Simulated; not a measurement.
# Alloy of GaAs and GaN (1 of 64 As sites exchanged), 128 atoms, part 4 of 4

unnamed code, PAW. The steps go on from the part before.

## (5) HSE06 on the same atoms

The input, in.yaml:

```yaml
crystal:
  lattice:
    - [0.000000, 11.280317, 11.280317]
    - [11.280317, 0.000000, 11.280317]
    - [11.280317, 11.280317, 0.000000]
  atoms:
    - { symbol: Ga, position: [0.000107, 0.000258, 0.003082] }
    - { symbol: Ga, position: [0.496737, 0.000190, 0.003211] }
    - { symbol: Ga, position: [0.000042, 0.496903, 0.003234] }
    - { symbol: Ga, position: [0.009547, 0.009647, 0.470969] }
    - { symbol: Ga, position: [0.249176, 0.249383, 0.251195] }
    - { symbol: Ga, position: [0.499902, 0.500065, 0.000103] }
    - { symbol: Ga, position: [0.499831, 0.000084, 0.500061] }
    - { symbol: Ga, position: [0.749824, 0.249763, 0.250993] }
    - { symbol: Ga, position: [0.999994, 0.500028, 0.499964] }
    - { symbol: Ga, position: [0.249620, 0.749994, 0.250952] }
    - { symbol: Ga, position: [0.249881, 0.250117, 0.749981] }
    - { symbol: Ga, position: [0.499928, 0.500099, 0.499796] }
    - { symbol: Ga, position: [0.750033, 0.750216, 0.250119] }
    - { symbol: Ga, position: [0.749922, 0.250734, 0.749366] }
    - { symbol: Ga, position: [0.250597, 0.750091, 0.749322] }
    - { symbol: Ga, position: [0.749940, 0.750180, 0.749579] }
    - { symbol: Ga, position: [0.009613, 0.009790, 0.259887] }
    - { symbol: Ga, position: [0.249257, 0.249486, 0.000177] }
    - { symbol: Ga, position: [0.497092, 0.999894, 0.250006] }
    - { symbol: Ga, position: [0.749837, 0.250748, 0.000018] }
    - { symbol: Ga, position: [0.999701, 0.497275, 0.249944] }
    - { symbol: Ga, position: [0.250526, 0.749951, 0.000082] }
    - { symbol: Ga, position: [0.999680, 0.999894, 0.747382] }
    - { symbol: Ga, position: [0.249897, 0.250081, 0.500096] }
    - { symbol: Ga, position: [0.499893, 0.500111, 0.250132] }
    - { symbol: Ga, position: [0.749959, 0.750134, 0.000269] }
    - { symbol: Ga, position: [0.499897, 0.000079, 0.750227] }
    - { symbol: Ga, position: [0.749962, 0.249420, 0.499504] }
    - { symbol: Ga, position: [0.999896, 0.500153, 0.750158] }
    - { symbol: Ga, position: [0.249225, 0.750094, 0.499525] }
    - { symbol: Ga, position: [0.499762, 0.499975, 0.750094] }
    - { symbol: Ga, position: [0.749815, 0.749982, 0.500774] }
    - { symbol: Ga, position: [0.000820, 0.249810, 0.999987] }
    - { symbol: Ga, position: [0.220770, 0.009695, 0.259662] }
    - { symbol: Ga, position: [0.499159, 0.250762, 0.000089] }
    - { symbol: Ga, position: [0.752930, 0.000249, 0.250301] }
    - { symbol: Ga, position: [0.999915, 0.750237, 0.000206] }
    - { symbol: Ga, position: [0.000961, 0.249397, 0.499394] }
    - { symbol: Ga, position: [0.249764, 0.500088, 0.250130] }
    - { symbol: Ga, position: [0.499343, 0.750172, 0.000144] }
    - { symbol: Ga, position: [0.249831, 0.000116, 0.750037] }
    - { symbol: Ga, position: [0.499780, 0.250117, 0.500122] }
    - { symbol: Ga, position: [0.753077, 0.496928, 0.250199] }
    - { symbol: Ga, position: [0.753106, 0.000121, 0.746926] }
    - { symbol: Ga, position: [0.000734, 0.750028, 0.499842] }
    - { symbol: Ga, position: [0.249645, 0.500094, 0.750106] }
    - { symbol: Ga, position: [0.499156, 0.750054, 0.500791] }
    - { symbol: Ga, position: [0.749873, 0.500137, 0.750058] }
    - { symbol: Ga, position: [0.249567, 0.000909, 0.000062] }
    - { symbol: Ga, position: [0.749976, 0.000120, 0.000254] }
    - { symbol: Ga, position: [0.009553, 0.220907, 0.259768] }
    - { symbol: Ga, position: [0.250471, 0.499384, 0.000145] }
    - { symbol: Ga, position: [0.249106, 0.001158, 0.499440] }
    - { symbol: Ga, position: [0.499818, 0.249998, 0.250153] }
    - { symbol: Ga, position: [0.749959, 0.499507, 0.000158] }
    - { symbol: Ga, position: [0.749774, 0.000856, 0.499928] }
    - { symbol: Ga, position: [0.000084, 0.753102, 0.250339] }
    - { symbol: Ga, position: [0.999928, 0.249965, 0.750047] }
    - { symbol: Ga, position: [0.249819, 0.500020, 0.500157] }
    - { symbol: Ga, position: [0.496688, 0.753214, 0.250268] }
    - { symbol: Ga, position: [0.499909, 0.249824, 0.750117] }
    - { symbol: Ga, position: [0.749856, 0.499368, 0.500797] }
    - { symbol: Ga, position: [0.000009, 0.753207, 0.746989] }
    - { symbol: Ga, position: [0.499829, 0.750052, 0.750130] }
    - { symbol: As, position: [0.062504, 0.062728, 0.069074] }
    - { symbol: As, position: [0.561879, 0.063046, 0.062565] }
    - { symbol: As, position: [0.062797, 0.562165, 0.062527] }
    - { symbol: As, position: [0.061835, 0.062106, 0.556824] }
    - { symbol: As, position: [0.312206, 0.312447, 0.312548] }
    - { symbol: As, position: [0.562357, 0.562556, 0.062575] }
    - { symbol: As, position: [0.562388, 0.062587, 0.562550] }
    - { symbol: As, position: [0.818942, 0.306194, 0.312419] }
    - { symbol: As, position: [0.062322, 0.562663, 0.562517] }
    - { symbol: As, position: [0.305954, 0.819131, 0.312441] }
    - { symbol: As, position: [0.312227, 0.312397, 0.812681] }
    - { symbol: As, position: [0.562283, 0.562486, 0.562546] }
    - { symbol: As, position: [0.812510, 0.812711, 0.313102] }
    - { symbol: As, position: [0.812370, 0.312597, 0.812485] }
    - { symbol: As, position: [0.312316, 0.812562, 0.812553] }
    - { symbol: As, position: [0.812504, 0.812640, 0.812144] }
    - { symbol: As, position: [0.311739, 0.311947, 0.063169] }
    - { symbol: As, position: [0.562850, 0.062223, 0.312278] }
    - { symbol: As, position: [0.812863, 0.312028, 0.063039] }
    - { symbol: As, position: [0.062008, 0.563035, 0.312217] }
    - { symbol: As, position: [0.311879, 0.812983, 0.063015] }
    - { symbol: As, position: [0.062065, 0.062216, 0.813023] }
    - { symbol: As, position: [0.312332, 0.312555, 0.562532] }
    - { symbol: As, position: [0.562788, 0.562945, 0.311975] }
    - { symbol: As, position: [0.812420, 0.812641, 0.062635] }
    - { symbol: As, position: [0.562829, 0.061993, 0.812950] }
    - { symbol: As, position: [0.812943, 0.311932, 0.561945] }
    - { symbol: As, position: [0.061831, 0.562943, 0.812980] }
    - { symbol: As, position: [0.311732, 0.813151, 0.561905] }
    - { symbol: As, position: [0.562309, 0.562486, 0.812528] }
    - { symbol: As, position: [0.812806, 0.812953, 0.562118] }
    - { symbol: As, position: [0.062185, 0.306174, 0.069215] }
    - { symbol: As, position: [0.306548, 0.062095, 0.312155] }
    - { symbol: As, position: [0.562316, 0.312530, 0.062593] }
    - { symbol: As, position: [0.818788, 0.062676, 0.312847] }
    - { symbol: As, position: [0.062851, 0.812699, 0.062769] }
    - { symbol: As, position: [0.062350, 0.312407, 0.562437] }
    - { symbol: As, position: [0.312251, 0.562625, 0.312637] }
    - { symbol: As, position: [0.561828, 0.812674, 0.062753] }
    - { symbol: As, position: [0.312232, 0.062594, 0.812694] }
    - { symbol: As, position: [0.562483, 0.312411, 0.562439] }
    - { symbol: As, position: [0.812273, 0.562146, 0.313093] }
    - { symbol: As, position: [0.812259, 0.063037, 0.812175] }
    - { symbol: As, position: [0.062149, 0.819186, 0.556213] }
    - { symbol: As, position: [0.312232, 0.562521, 0.812577] }
    - { symbol: As, position: [0.562293, 0.812528, 0.562607] }
    - { symbol: As, position: [0.812337, 0.562566, 0.812576] }
    - { symbol: As, position: [0.305991, 0.062392, 0.069119] }
    - { symbol: As, position: [0.812528, 0.063062, 0.062736] }
    - { symbol: As, position: [0.061907, 0.306778, 0.312118] }
    - { symbol: As, position: [0.312384, 0.562451, 0.062581] }
    - { symbol: As, position: [0.312209, 0.062523, 0.562420] }
    - { symbol: As, position: [0.562456, 0.312450, 0.312598] }
    - { symbol: As, position: [0.812512, 0.562009, 0.062697] }
    - { symbol: As, position: [0.819010, 0.062323, 0.556187] }
    - { symbol: As, position: [0.062549, 0.819043, 0.312789] }
    - { symbol: As, position: [0.062367, 0.312491, 0.812621] }
    - { symbol: As, position: [0.312251, 0.562630, 0.562428] }
    - { symbol: As, position: [0.561955, 0.812464, 0.313083] }
    - { symbol: As, position: [0.562350, 0.312439, 0.812539] }
    - { symbol: As, position: [0.812425, 0.562469, 0.562543] }
    - { symbol: As, position: [0.062891, 0.812488, 0.812140] }
    - { symbol: As, position: [0.562343, 0.812528, 0.812558] }
    - { symbol: N, position: [0.062435, 0.062598, 0.312628] }
kpoints:
  mp_grid: { grid: [1, 1, 1] }
hamiltonian:
  xc: hse06
scf:
  occupations: { method: fermi_dirac, width: 0.01 }
output:
  forces: true
  eigenvalues: true
  populations: true
  eigenstates: { kpoints: [[0, 0, 0]], e_range: [-6.0, 6.0], localisation: true }
```

The log of the run:

```text
Pseudopotentials: kind: paw
Functional definition: HSE06
  parameter a = 0.25
  parameter omega = 0.11/bohr
  exchange = pbe_x - a*pbe_x_sr(omega) + a*exact_x_sr(omega)
  correlation = pbe_c
Crystal: 128 atoms, lattice volume = 2870.740 Å³
Basis set: ecut = 420 eV, 56233 PW (Γ), exchange–correlation on 216×216×216 points (8 copies of the dense FFT grid, shifted against one another)
Bands: 1070, of which v1, the nominal top of the filled ones, is band 891 counted from 1 (890 counted from 0)
Symmetry: 1 space group operations
Space group: P1 (ITA 1), of the structure as read, at distance tolerance 1.4e-4 Å
k-points: 1
Non-local potential: Ga, projectors of the file, l = 0: 2, l = 1: 2, l = 2: 3, l = 3: 1
Non-local potential: As, projectors of the file, l = 0: 2, l = 1: 2, l = 2: 3, l = 3: 1
Non-local potential: N, projectors of the file, l = 0: 2, l = 1: 2, l = 2: 1
PAW form: soft (Blöchl's): semilocal exchange-correlation on the pseudo side does not see the compensation charge
PAW frozen core: Ga, regenerated for the run's functional, and the local potential with it (the file was generated under x = pbe(κ = 0.804, μ = 0.2195149727645171), c = pbe(β = 0.06672455060314922))
PAW frozen core: As, regenerated for the run's functional, and the local potential with it (the file was generated under x = pbe(κ = 0.804, μ = 0.2195149727645171), c = pbe(β = 0.06672455060314922))
PAW frozen core: N, regenerated for the run's functional, and the local potential with it (the file was generated under x = pbe(κ = 0.804, μ = 0.2195149727645171), c = pbe(β = 0.06672455060314922))
PAW one-centre angular grid: Ga, 590 points (default); XC on 64 Gauss nodes
PAW one-centre angular grid: As, 590 points (default); XC on 64 Gauss nodes
PAW one-centre angular grid: N, 110 points (default); XC on 64 Gauss nodes
Initial density: superposition of atomic densities (neutral atoms: chi_scale 0, normalization atom), corrected by the library's trained network
Initial wavefunctions: pseudopotential atomic-orbital guess
Functional: x = pbe(κ = 0.804, μ = 0.2195149727645171), c = pbe(β = 0.06672455060314922), warm-up for x = pbe(κ = 0.804, μ = 0.2195149727645171) + 0.25 (exact − pbe) at short range (hse, ω = 0.20786987370883472 Å⁻¹), c = pbe(β = 0.06672455060314922); HSE06 as pw.x's `hse` composes it (authors' and Libxc's form: `xc: wpbeh`)
SCF iter   1: F=—  HF=-548464.994496 eV  |F-HF|=—  |Δ(HF+E_count)|=         —  Δρ=1.70e-3  dr2=6.28e-2  ethr=1.77e-3  ⟨swp⟩=9.0  Hψ=4161  notcnv=0
preconditioner: auto → none  [insulator: Δε(μ)=0.226 eV  Ē_g=14.554 eV  σ=0.010 eV  W_gap=1.00  n_scr=748 (ndim 8)  ℏωp=23.5 eV  f_vac=0.082  D(μ)=0.01/eV (n_scr^D=0)]
SCF iter   2: F=—  HF=-548465.016653 eV  |F-HF|=—  |Δ(HF+E_count)|=   2.22e-2  Δρ=7.66e-4  dr2=6.37e-2  ethr=3.53e-6  ⟨swp⟩=20.0  Hψ=4307  notcnv=0  defer=20
SCF iter   3: F=—  HF=-548465.019707 eV  |F-HF|=—  |Δ(HF+E_count)|=   3.05e-3  Δρ=5.89e-4  dr2=6.86e-2  ethr=3.53e-6  ⟨swp⟩=10.0  Hψ=3126  notcnv=0  defer=52
iter 4 solved again at ethr=4.80e-8 eV; its pass at ethr=3.53e-6 eV (dr2=8.56e-4 eV) is discarded
SCF iter   4: F=—  HF=-548465.010368 eV  |F-HF|=—  |Δ(HF+E_count)|=   9.34e-3  Δρ=2.36e-4  dr2=8.87e-4  ethr=4.80e-8  ⟨swp⟩=7.0  Hψ=5442  notcnv=0  defer=2
SCF iter   5: F=—  HF=-548465.011068 eV  |F-HF|=—  |Δ(HF+E_count)|=   7.00e-4  Δρ=9.67e-5  dr2=1.45e-3  ethr=4.80e-8  ⟨swp⟩=8.0  Hψ=2385  notcnv=0  defer=1
SCF iter   6: F=—  HF=-548465.010935 eV  |F-HF|=—  |Δ(HF+E_count)|=   1.33e-4  Δρ=4.26e-5  dr2=1.57e-4  ethr=4.80e-8  ⟨swp⟩=7.0  Hψ=2251  notcnv=0
SCF iter   7: F=—  HF=-548465.010937 eV  |F-HF|=—  |Δ(HF+E_count)|=   1.24e-6  Δρ=1.53e-5  dr2=8.36e-6  ethr=8.82e-9  ⟨swp⟩=3.0  Hψ=2049  notcnv=0
SCF iter   8: F=-548465.010942 eV  HF=-548465.010941 eV  |F-HF|=5.36e-7  |Δ(HF+E_count)|=   4.68e-6  Δρ=8.59e-6  dr2=2.07e-6  ethr=4.69e-10  ⟨swp⟩=4.0  Hψ=2364  notcnv=0
SCF 1 stopped early in 8 iterations: F = -548465.010942 eV  dr2 = 2.07e-6
the semilocal start has a gap of 0.201 eV: under exact exchange another state, often on complex orbitals, can lie lower than the one that it leads to. A single point with scf.lower_state_search: full and scf.eigensolver.gamma_real: false can look for it
Initial density: handed on by an earlier stage of this run
Initial wavefunctions: those handed on with the density
Functional: x = pbe(κ = 0.804, μ = 0.2195149727645171) + 0.25 (exact − pbe) at short range (hse, ω = 0.20786987370883472 Å⁻¹), c = pbe(β = 0.06672455060314922); HSE06 as pw.x's `hse` composes it (authors' and Libxc's form: `xc: wpbeh`)
Exchange kernel: α = 0.2500, screened, ω = 0.2079 Å⁻¹, Wigner–Seitz truncation, v(0) = 1026.4718 eV·Å³, q-mesh 1×1×1, nearest image of the exchange supercell L = 15.95 Å, pair-density grid 64×64×64, without the augmentation charges, whose exchange is taken in its separable form (sized by the pseudopotential files, 90×90×90 at the most), smooth part of the exact exchange by density-matrix convoluti [...]
Frozen-core exchange: fock
SCF iter   1: F=—  HF=-548578.511032 eV  |F-HF|=—  |Δ(HF+E_count)|=         —  Δρ=1.29e-2  dr2=1.84e0  ethr=1.16e-9  ⟨swp⟩=19.0  Hψ=7731  notcnv=0
preconditioner: auto → none  [insulator: Δε(μ)=0.972 eV  Ē_g=17.241 eV  σ=0.010 eV  W_gap=1.00  n_scr=748 (ndim 8)  ℏωp=23.5 eV  f_vac=0.086  D(μ)=0.00/eV (n_scr^D=0)]
[... 7 lines left out ...]
SCF 2 stopped early in 8 iterations: F = -548577.841516 eV  dr2 = 5.41e-5
  Residual-converged pass: ⟨swp⟩=3.0  Hψ=1983  notcnv=0  max |occ|·‖R‖ = 6.6e-6 eV (tolerance 6.7e-6 eV)  dr2=5.41e-5  dr2_onsite=2.98e-6  max |Δocc| = 0.0e0
hybrid outer 1: dexx = +6.837e-1 eV, tail = 2.85e-3 eV
[... 1 line left out ...]
preconditioner: auto → none  [insulator: Δε(μ)=1.032 eV  Ē_g=17.069 eV  σ=0.010 eV  W_gap=1.00  n_scr=748 (ndim 8)  ℏωp=23.5 eV  f_vac=0.085  D(μ)=0.00/eV (n_scr^D=0)]
[... 1 line left out ...]
SCF iter   3: F=—  HF=-548577.845031 eV  |F-HF|=—  |Δ(HF+E_count)|=   1.58e-5  Δρ=1.80e-5  dr2=2.04e-5  ethr=3.57e-9  ⟨swp⟩=3.0  Hψ=2080  notcnv=0
SCF iter   4: F=—  HF=-548577.845096 eV  |F-HF|=—  |Δ(HF+E_count)|=   6.45e-5  Δρ=1.49e-5  dr2=8.62e-6  ethr=6.26e-10  ⟨swp⟩=7.0  Hψ=3283  notcnv=0  defer=9
SCF iter   5: F=—  HF=-548577.845094 eV  |F-HF|=—  |Δ(HF+E_count)|=   2.14e-6  Δρ=2.15e-6  dr2=4.12e-7  ethr=4.51e-10  ⟨swp⟩=5.0  Hψ=2203  notcnv=0
SCF iter   6: F=—  HF=-548577.845095 eV  |F-HF|=—  |Δ(HF+E_count)|=   1.20e-6  Δρ=2.05e-6  dr2=5.92e-7  ethr=1.01e-11  ⟨swp⟩=8.0  Hψ=3843  notcnv=0  defer=10
SCF iter   7: F=—  HF=-548577.845095 eV  |F-HF|=—  |Δ(HF+E_count)|=   1.59e-7  Δρ=7.19e-7  dr2=1.02e-7  ethr=1.01e-11  ⟨swp⟩=4.0  Hψ=2805  notcnv=0
SCF iter   8: F=-548577.845095 eV  HF=-548577.845095 eV  |F-HF|=1.19e-8  |Δ(HF+E_count)|=   6.80e-8  Δρ=5.40e-7  dr2=1.63e-8  ethr=7.40e-12 (applied; sched 5.11e-12)  ⟨swp⟩=14.0  Hψ=2886  notcnv=0  defer=16
SCF 3 converged in 8 iterations: F = -548577.845095 eV  dr2 = 1.63e-8
  Residual-converged pass: ⟨swp⟩=3.0  Hψ=2397  notcnv=0  max |occ|·‖R‖ = 2.1e-6 eV (tolerance 2.3e-6 eV)  dr2=1.83e-8  dr2_onsite=1.29e-9  max |Δocc| = 0.0e0
[... from here the SCF cycle lines were not kept, up to the last twenty ...]
hybrid outer 2: dexx = +7.342e-5 eV, tail = 1.34e-6 eV, Δε = 3.04e-3 eV (about 9.20e-5 eV left of the loop's levels), ΔF = 1.47e-3 eV/Å (tail 6.05e-4)
SCF iter   1: F=—  HF=-548577.845091 eV  |F-HF|=—  |Δ(HF+E_count)|=         —  Δρ=1.46e-6  dr2=8.69e-8  ethr=3.75e-10  ⟨swp⟩=20.0  Hψ=3084  notcnv=0
preconditioner: auto → none  [insulator: Δε(μ)=1.032 eV  Ē_g=17.068 eV  σ=0.010 eV  W_gap=1.00  n_scr=748 (ndim 8)  ℏωp=23.5 eV  f_vac=0.085  D(μ)=0.00/eV (n_scr^D=0)]
SCF iter   2: F=—  HF=-548577.845091 eV  |F-HF|=—  |Δ(HF+E_count)|=   3.73e-9  Δρ=6.09e-7  dr2=6.80e-8  ethr=1.61e-11 (applied; sched 4.07e-12)  ⟨swp⟩=3.0  Hψ=2358  notcnv=0
SCF iter   3: F=—  HF=-548577.845091 eV  |F-HF|=—  |Δ(HF+E_count)|=   8.73e-9  Δρ=3.84e-7  dr2=1.44e-8  ethr=7.52e-12 (applied; sched 3.01e-12)  ⟨swp⟩=3.0  Hψ=1994  notcnv=0
SCF iter   4: F=-548577.845091 eV  HF=-548577.845091 eV  |F-HF|=3.96e-9  |Δ(HF+E_count)|=   5.87e-8  Δρ=3.26e-7  dr2=4.83e-9  ethr=7.31e-12 (applied; sched 1.00e-12)  ⟨swp⟩=12.0  Hψ=2131  notcnv=0
SCF 4 converged in 4 iterations: F = -548577.845091 eV  dr2 = 4.83e-9
  Residual-converged pass: ⟨swp⟩=3.0  Hψ=2150  notcnv=0  max |occ|·‖R‖ = 2.1e-6 eV (tolerance 2.3e-6 eV)  dr2=5.76e-9  dr2_onsite=5.15e-10  max |Δocc| = 0.0e0
hybrid outer 3: dexx = +5.715e-8 eV, tail = 1.12e-8 eV, Δε = 1.00e-4 eV (about 1.13e-5 eV left of the loop's levels), ΔF = 7.38e-5 eV/Å (tail 1.80e-4)
NSCF: frozen V_eff on 1 k-points
hybrid SCF converged: 3 outer / 20 inner (+8 warm-up), last move |dexx| = 5.71e-8 eV, tail = 1.12e-8 eV
Stability not checked: this state was not tested for a lower state beside it, because the functional holds exact exchange (a hybrid, or Hartree-Fock), whose exchange loop this test does not read (fock_operator; see scf.lower_state_search)
Free energy (F): -548577.845091 eV
Harris-Foulkes:  -548577.845091 eV  (|F-HF|=3.96e-9)
Internal energy: -548577.845091 eV  (E = F + TS)
E sigma→0 (E₀):  -548577.845091 eV
Fermi energy:    8.328117 eV
--- Per-component energies (eV) ---
  E_band       = -24402.302403
  E_kinetic    = 13980.280609
  E_local      = -248900.640205  (includes V_loc(G=0)·N_el)
  E_nonlocal   = -14920.294268
  E_hartree    = 125651.402863
  E_xc         = -7618.278574
  E_vxc        = -7030.550170  (∫ρ·V_xc dr)
  E_exx        = -6954.081607  (= α·E_x^exact, valence–valence)
  E_paw        = -238130.326987  (= ΣΔE_a)
  E_vpaw       = -4925.723260  (= ΣTr[D̂ρ^β])
  E_aug_tail   = -0.005634  (compensation charges beyond the density's cutoff)
  E_ewald      = -171645.167678
  E_core_change = -40.733760  (= ΣΔE_core)
  E_smearing   = -0.000000  (= −TS)
  E_closure    = 0.000151  (closes the sum)
  Σ components = -548577.845091   (vs F -548577.845091, Δ=0.00e0)
--- Forces (eV/Å), atoms counted from 1 ---
  atom   1  Ga     0.00941290     0.00554778     0.00492253
  atom   2  Ga    -0.01988295    -0.01624443    -0.00134510
[... 1 atom left out ...]
  atom   4  Ga     0.04628054     0.03853113    -0.02501528
[... 12 atoms left out ...]
  atom  17  Ga    -0.04154092    -0.04994327    -0.04249643
[... 16 atoms left out ...]
  atom  34  Ga    -0.02671502     0.04732296     0.04451528
[... 16 atoms left out ...]
  atom  51  Ga     0.04466020    -0.03642074     0.03863027
[... 16 atoms left out ...]
  atom  68  As    -0.01358544    -0.01238630     0.06025117
[... 28 atoms left out ...]
  atom  97  As     0.05734360    -0.01625909    -0.01474699
[... 16 atoms left out ...]
  atom 114  As    -0.01430302     0.06150384    -0.01496806
[... 5 atoms left out ...]
  atom 120  As    -0.02219418    -0.03159980    -0.01980298
[... 8 atoms left out ...]
  max |Σ_I F_I| component: 2.55e-6 eV/Å
--- Band table (eV) ---
  k-point 0: bands = [... 879 lower levels ..., "7.0979", "7.0980", "7.1006", "7.1007", "7.1587", "7.1588", "7.1665", "7.1668", "7.1670", "7.8021", "7.8073", "7.8074", "8.8393", "9.5212", "9.6362", "9.6363", "9.6396", "9.8452", "9.8457", "9.8581", "9.9622", "10.0782", "10.0786", "10.0833", ... 167 higher levels ...]
--- Löwdin populations: 128 sites ---
  site symbol       q [e]
     0     Ga     12.8759
     1     Ga     12.8760
[... 126 atoms left out ...]
  spilling = 0.001465 (of n_electrons = 1782.000000)
```

It took 2.8 min on 1 × NVIDIA GB300 Max-Q with 32 threads of Arm Neoverse-V2, shared host; peak host memory 15 GiB.

The semilocal start had a very small gap; under exact exchange a lower state may exist.

Spacing of the frontier levels at the Γ point alone: 1.03 eV (7.807 to 8.839 eV).

The states next to the gap (eigenstates.tsv), from the top filled level:

```tsv
level (eV)	spin	filling	atoms sharing it	main element	its share	largest atom
-0.01	both	2.00	100.7	As	0.74	–
0.00	both	2.00	100.5	As	0.74	–
0.00	both	2.00	100.5	As	0.74	–
1.03	both	0.00	42.8	Ga	0.57	–
```

The largest force by HSE06 is only 0.08 eV/Å (on Ga17), so the positions lie close to this level's own in this cell.

## (6) Results

What follows sums up all 4 parts. Changes of volume or cell count from the first structure of part 1.

```
             level           time   k points  top filled to lowest empty (eV)
PBEsol, relaxation     20 s (GPU)  (½, ½, ½)                             1.00
               PBE    8.1 s (GPU)          Γ                             0.20
            r²SCAN     12 s (GPU)          Γ                             0.58
             HSE06  2.8 min (GPU)          Γ                             1.03
```

| quantity | value |
| --- | --- |
| relaxation | 6 recorded steps, 2.77 eV gained |
| largest shift | 0.39 Å (Ga51) |
| relaxed cell | a = 15.953 Å, b = 15.953 Å, c = 15.953 Å, α = 60.00°, β = 60.00°, γ = 60.00° |
| mean bonds | As–Ga 2.449, Ga–N 2.062 Å |

Relaxation gains 2.77 eV, with shifts up to 0.39 Å (Ga51), while the volume changes by -0.4 %. The mean lengths of the listed bonds run from Ga–N 2.06 Å to As–Ga 2.45 Å. At the same k points, PBE gives a spacing 0.83 eV smaller and r²SCAN gives a spacing 0.46 eV smaller than the 1.03 eV of HSE06. Rows on different k points differ by sampling as well as by level. The price of HSE06 is about 20 times the time of PBE here. No spin–orbit coupling is included; with elements this heavy it would shift the edges. With one k point the spacing samples only the states that fold onto it, so it can exceed the gap over the zone.
